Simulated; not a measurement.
**F- + ClH (HClF−): an exchange reaction of three atoms**

A grid of calculations on F- + ClH (the system F + ClH), charge −1, to see where the energy is lowest and how it rises around there.

Method: RHF-CCSD(T), frozen core/def2-TZVPD; program: unnamed code.

## (1) Reference: F− by itself, as typed

input.yaml

```yaml
crystal:
  periodic: [false, false, false]
  atoms:
    - { symbol: F, position_ang: [0.0, 0.0, 0.0] }
total_charge: -1
basis:
  gaussian: { orbitals: def2-TZVPD }
hamiltonian:
  xc: hf
correlation:
  method: ccsd_t
```

Command:

```
dft run input.yaml --threads 1 --pin off --max-ram 2560MiB --backend cpu --events-out ev --progress --plain --runs-dir out
```

Log:

```text
Warning: RAYON_NUM_THREADS=1 ignored (pool sized by the plan → 1); use --threads N
Engine: dft, x86_64-unknown-linux-gnu
Functional definition: HF
  exchange = exact_x
  correlation = 0
257 factors; integrals over basis functions are off by at most 1.5e-4 eV
mean field evaluation 1: about -2703.7090 eV, gradient 4.3e1 eV
mean field evaluation 2: about -2703.7168 eV, gradient 4.3e1 eV
mean field evaluation 4: about -2706.3221 eV, gradient 2.5e0 eV
mean field evaluation 8: about -2706.3309 eV, gradient 3.2e-4 eV
mean field evaluation 16: about -2706.3307 eV, gradient 2.5e-1 eV
mean field -2706.33087263 eV, -99.4558251521 hartree, gradient 3.0e-6 eV, S^2 0.000000; 0 other end points of the search recorded, 0 dependent functions left out
1 core orbitals not correlated: weight in the atoms' cores, before any rotation towards them, 1.000 or more for the frozen orbitals, at most 0.000 for the correlated occupied ones
reference -2706.33087263 eV, -99.4558251521 hartree; 4, 4 occupied and 35, 35 virtual orbitals, 257 factors
second order -7.81390746 eV of doubles, -0.00000000 eV of singles
cycle   1  -7.41661823 eV  change    4.0e-1 eV  update   9.9e-2
cycle   2  -7.61657772 eV  change   -2.0e-1 eV  update   4.5e-2
cycle   3  -7.67331694 eV  change   -5.7e-2 eV  update   1.7e-2
cycle   4  -7.66508317 eV  change    8.2e-3 eV  update   5.6e-3
cycle   5  -7.66111584 eV  change    4.0e-3 eV  update   1.0e-3
cycle   6  -7.66135846 eV  change   -2.4e-4 eV  update   4.1e-4
cycle   7  -7.66124018 eV  change    1.2e-4 eV  update   8.3e-5
cycle   8  -7.66118126 eV  change    5.9e-5 eV  update   2.2e-5
cycle   9  -7.66117941 eV  change    1.9e-6 eV  update   3.4e-6
perturbative tasks: 0 of 16
perturbative correction -0.25873587 eV, -0.0095083680 hartree
Total energy: -2714.25078791 eV, -99.7468766703 hartree
```

It took 0.28 s on 1 thread of Intel Xeon Platinum 8488C (Sapphire Rapids), shared host; peak memory 0.098 GiB.

## (2) Reference run: HCl, relaxed

input.yaml

```yaml
crystal:
  periodic: [false, false, false]
  atoms:
    - { symbol: Cl, position_ang: [0.0, 0.0, 0.0] }
    - { symbol: H, position_ang: [1.33, 0.0, 0.0] }
basis:
  gaussian: { orbitals: def2-TZVPD }
hamiltonian:
  xc: hf
output:
  forces: true
correlation:
  method: ccsd_t
relax:
  f_tol: 0.003
  max_steps: 120
```

Command:

```
dft run input.yaml --threads 1 --pin off --max-ram 2560MiB --backend cpu --events-out ev --progress --plain --runs-dir out
```

Log:

```text
Warning: RAYON_NUM_THREADS=1 ignored (pool sized by the plan → 1); use --threads N
The last accepted step is kept in <dir> (removed where the run ends without a failure and the disk answers)
Engine: dft, x86_64-unknown-linux-gnu
Functional definition: HF
  exchange = exact_x
  correlation = 0
373 factors; integrals over basis functions are off by at most 2.8e-4 eV
mean field evaluation 1: about -12519.4327 eV, gradient 1.1e1 eV
mean field evaluation 2: about -12519.4328 eV, gradient 1.1e1 eV
mean field evaluation 4: about -12519.8631 eV, gradient 1.1e0 eV
mean field evaluation 8: about -12519.8721 eV, gradient 2.6e-5 eV
mean field evaluation 16: about -12519.8719 eV, gradient 6.3e-2 eV
mean field -12519.87210368 eV, -460.0968135363 hartree, gradient 1.3e-6 eV, S^2 0.000000; 0 other end points of the search recorded, 0 dependent functions left out
5 core orbitals not correlated: weight in the atoms' cores, before any rotation towards them, 1.000 or more for the frozen orbitals, at most 0.000 for the correlated occupied ones
reference -12519.87210368 eV, -460.0968135363 hartree; 4, 4 occupied and 46, 46 virtual orbitals, 373 factors
second order -5.41780614 eV of doubles, -0.00000000 eV of singles
cycle   1  -5.85863892 eV  change   -4.4e-1 eV  update   4.1e-2
cycle   2  -5.99965902 eV  change   -1.4e-1 eV  update   1.2e-2
cycle   3  -6.00675274 eV  change   -7.1e-3 eV  update   2.9e-3
cycle   4  -6.00620293 eV  change    5.5e-4 eV  update   7.8e-4
cycle   5  -6.00601767 eV  change    1.9e-4 eV  update   1.4e-4
cycle   6  -6.00599768 eV  change    2.0e-5 eV  update   4.0e-5
cycle   7  -6.00600507 eV  change   -7.4e-6 eV  update   1.0e-5
cycle   8  -6.00600414 eV  change    9.3e-7 eV  update   2.5e-6
perturbative tasks: 0 of 16
perturbative correction -0.22047399 eV, -0.0081022698 hartree
the calculation of the forces begins
relax step   1: F+E_penalty+E_count = -12526.09858181 eV  Δ(F+E_penalty+E_count) = +0.000e0 eV  max|allowed force component| = 1.363e0 eV/Å  Δτ_max = 0.0000 Å  (46 SCF iters, accepted)
these checks for a lower state are left out or cut short: starts, cluster_reference, orbital_swaps, neighbouring_geometries, increment
373 factors; integrals over basis functions are off by at most 2.6e-4 eV
mean field -12519.91790203 eV, -460.0984965945 hartree, gradient 2.4e-6 eV, S^2 0.000000; 0 other end points of the search recorded, 0 dependent functions left out
5 core orbitals not correlated: weight in the atoms' cores, before any rotation towards them, 1.000 or more for the frozen orbitals, at most 0.000 for the correlated occupied ones
reference -12519.91790203 eV, -460.0984965945 hartree; 4, 4 occupied and 46, 46 virtual orbitals, 373 factors
second order -5.40623828 eV of doubles, -0.00000000 eV of singles
cycle   1  -5.84737370 eV  change   -4.4e-1 eV  update   4.0e-2
cycle   2  -5.98600784 eV  change   -1.4e-1 eV  update   1.2e-2
cycle   3  -5.99256868 eV  change   -6.6e-3 eV  update   2.8e-3
cycle   4  -5.99200806 eV  change    5.6e-4 eV  update   7.5e-4
cycle   5  -5.99181748 eV  change    1.9e-4 eV  update   1.4e-4
cycle   6  -5.99179455 eV  change    2.3e-5 eV  update   4.1e-5
cycle   7  -5.99180158 eV  change   -7.0e-6 eV  update   1.1e-5
cycle   8  -5.99180051 eV  change    1.1e-6 eV  update   2.9e-6
perturbative tasks: 0 of 16
perturbative correction -0.21829080 eV, -0.0080220389 hartree
the calculation of the forces begins
relax step   2: F+E_penalty+E_count = -12526.12799334 eV  Δ(F+E_penalty+E_count) = -2.941e-2 eV  max|allowed force component| = 5.678e-1 eV/Å  Δτ_max = 0.0151 Å  (33 SCF iters, accepted)
these checks for a lower state are left out or cut short: starts, cluster_reference, orbital_swaps, neighbouring_geometries, increment
373 factors; integrals over basis functions are off by at most 2.4e-4 eV
mean field evaluation 32: about -12519.9337 eV, gradient 2.1e-3 eV
mean field -12519.93388937 eV, -460.0990841182 hartree, gradient 2.2e-6 eV, S^2 0.000000; 0 other end points of the search recorded, 0 dependent functions left out
5 core orbitals not correlated: weight in the atoms' cores, before any rotation towards them, 1.000 or more for the frozen orbitals, at most 0.000 for the correlated occupied ones
reference -12519.93388937 eV, -460.0990841182 hartree; 4, 4 occupied and 46, 46 virtual orbitals, 373 factors
second order -5.39866984 eV of doubles, -0.00000000 eV of singles
cycle   1  -5.84003005 eV  change   -4.4e-1 eV  update   4.0e-2
cycle   2  -5.97716615 eV  change   -1.4e-1 eV  update   1.2e-2
cycle   3  -5.98339459 eV  change   -6.2e-3 eV  update   2.7e-3
cycle   4  -5.98282500 eV  change    5.7e-4 eV  update   7.4e-4
cycle   5  -5.98263179 eV  change    1.9e-4 eV  update   1.4e-4
cycle   6  -5.98260750 eV  change    2.4e-5 eV  update   4.3e-5
cycle   7  -5.98261454 eV  change   -7.0e-6 eV  update   1.2e-5
cycle   8  -5.98261324 eV  change    1.3e-6 eV  update   3.0e-6
perturbative tasks: 0 of 16
perturbative correction -0.21686957 eV, -0.0079698096 hartree
the calculation of the forces begins
relax step   3: F+E_penalty+E_count = -12526.13337217 eV  Δ(F+E_penalty+E_count) = -5.379e-3 eV  max|allowed force component| = 5.046e-2 eV/Å  Δτ_max = 0.0102 Å  (32 SCF iters, accepted)
these checks for a lower state are left out or cut short: starts, cluster_reference, orbital_swaps, neighbouring_geometries, increment
373 factors; integrals over basis functions are off by at most 2.4e-4 eV
mean field -12519.93287417 eV, -460.0990468104 hartree, gradient 1.9e-6 eV, S^2 0.000000; 0 other end points of the search recorded, 0 dependent functions left out
5 core orbitals not correlated: weight in the atoms' cores, before any rotation towards them, 1.000 or more for the frozen orbitals, at most 0.000 for the correlated occupied ones
reference -12519.93287417 eV, -460.0990468104 hartree; 4, 4 occupied and 46, 46 virtual orbitals, 373 factors
second order -5.39942279 eV of doubles, -0.00000000 eV of singles
cycle   1  -5.84075982 eV  change   -4.4e-1 eV  update   4.0e-2
cycle   2  -5.97804240 eV  change   -1.4e-1 eV  update   1.2e-2
cycle   3  -5.98430339 eV  change   -6.3e-3 eV  update   2.7e-3
cycle   4  -5.98373535 eV  change    5.7e-4 eV  update   7.4e-4
cycle   5  -5.98354154 eV  change    1.9e-4 eV  update   1.4e-4
cycle   6  -5.98351755 eV  change    2.4e-5 eV  update   4.3e-5
cycle   7  -5.98352494 eV  change   -7.4e-6 eV  update   1.2e-5
cycle   8  -5.98352329 eV  change    1.7e-6 eV  update   3.0e-6
perturbative tasks: 0 of 16
perturbative correction -0.21701074 eV, -0.0079749978 hartree
the calculation of the forces begins
relax step   4: F+E_penalty+E_count = -12526.13340821 eV  Δ(F+E_penalty+E_count) = -3.604e-5 eV  max|allowed force component| = 1.498e-2 eV/Å  Δτ_max = 0.0010 Å  (28 SCF iters, accepted)
these checks for a lower state are left out or cut short: starts, cluster_reference, orbital_swaps, neighbouring_geometries, increment
373 factors; integrals over basis functions are off by at most 2.4e-4 eV
mean field -12519.93311959 eV, -460.0990558296 hartree, gradient 6.2e-6 eV, S^2 0.000000; 0 other end points of the search recorded, 0 dependent functions left out
5 core orbitals not correlated: weight in the atoms' cores, before any rotation towards them, 1.000 or more for the frozen orbitals, at most 0.000 for the correlated occupied ones
reference -12519.93311959 eV, -460.0990558296 hartree; 4, 4 occupied and 46, 46 virtual orbitals, 373 factors
second order -5.39924961 eV of doubles, -0.00000000 eV of singles
cycle   1  -5.84059214 eV  change   -4.4e-1 eV  update   4.0e-2
cycle   2  -5.97784075 eV  change   -1.4e-1 eV  update   1.2e-2
cycle   3  -5.98409439 eV  change   -6.3e-3 eV  update   2.7e-3
cycle   4  -5.98352575 eV  change    5.7e-4 eV  update   7.4e-4
cycle   5  -5.98333210 eV  change    1.9e-4 eV  update   1.4e-4
cycle   6  -5.98330801 eV  change    2.4e-5 eV  update   4.3e-5
cycle   7  -5.98331515 eV  change   -7.1e-6 eV  update   1.2e-5
cycle   8  -5.98331383 eV  change    1.3e-6 eV  update   3.0e-6
perturbative tasks: 0 of 16
perturbative correction -0.21697826 eV, -0.0079738041 hartree
the calculation of the forces begins
relax step   5: F+E_penalty+E_count = -12526.13341169 eV  Δ(F+E_penalty+E_count) = -3.484e-6 eV  max|allowed force component| = 1.036e-5 eV/Å  Δτ_max = 0.0002 Å  (23 SCF iters, accepted)
373 factors; integrals over basis functions are off by at most 2.4e-4 eV
mean field evaluation 64: about -12519.9331 eV, gradient 5.8e-2 eV
mean field -12519.93311959 eV, -460.0990558296 hartree, gradient 6.2e-6 eV, S^2 0.000000; 1 other end points of the search recorded, 0 dependent functions left out
5 core orbitals not correlated: weight in the atoms' cores, before any rotation towards them, 1.000 or more for the frozen orbitals, at most 0.000 for the correlated occupied ones
reference -12519.93311959 eV, -460.0990558296 hartree; 4, 4 occupied and 46, 46 virtual orbitals, 373 factors
second order -5.39924961 eV of doubles, -0.00000000 eV of singles
cycle   1  -5.84059214 eV  change   -4.4e-1 eV  update   4.0e-2
cycle   2  -5.97784075 eV  change   -1.4e-1 eV  update   1.2e-2
cycle   3  -5.98409439 eV  change   -6.3e-3 eV  update   2.7e-3
cycle   4  -5.98352575 eV  change    5.7e-4 eV  update   7.4e-4
cycle   5  -5.98333210 eV  change    1.9e-4 eV  update   1.4e-4
cycle   6  -5.98330803 eV  change    2.4e-5 eV  update   4.3e-5
cycle   7  -5.98331517 eV  change   -7.1e-6 eV  update   1.2e-5
cycle   8  -5.98331384 eV  change    1.3e-6 eV  update   3.0e-6
perturbative tasks: 0 of 16
perturbative correction -0.21697827 eV, -0.0079738042 hartree
the calculation of the forces begins
Total energy: -12526.13341170 eV, -460.3269123617 hartree
Atom 0 at     0.024437     0.000000    -0.000000 Å, force     0.000010    -0.000000     0.000000 eV/Å
Atom 1 at     1.305563    -0.000000     0.000000 Å, force    -0.000010     0.000000     0.000000 eV/Å
Dipole moment:     0.229111     0.000000     0.000000 e Å
```

Run time: 6.8 s. Hardware: 1 thread of Intel Xeon Platinum 8488C (Sapphire Rapids), shared host; peak memory 0.15 GiB.

Step by step:

```csv
step,energy from step 1 (eV),largest force component (eV/Å)
1,0.0000,1.3627
2,-0.0294,0.5678
3,-0.0348,0.0505
4,-0.0348,0.0150
5,-0.0348,0.0000
```

The bond:

```csv
bond,before (Å),after (Å),change (Å)
Cl1–H2,1.330,1.281,-0.049
```

## (3) Setting up the map

The axes are (1) distance F1–Cl2: 9 values from 1.296 to 2.896 Å; (2) distance Cl2–H3: 9 values from 1.064 to 2.664 Å.

Nothing else is relaxed (the angle F1–Cl2–H3 is fixed at 180 degrees). Energies count from F with charge -1 far from the relaxed ClH (each part in its own basis). Points are written as (first, second).

Of the runs on the grid, 3 are shown in the steps below; the others differ only in the two coordinates.

[end of part 1 of 2]
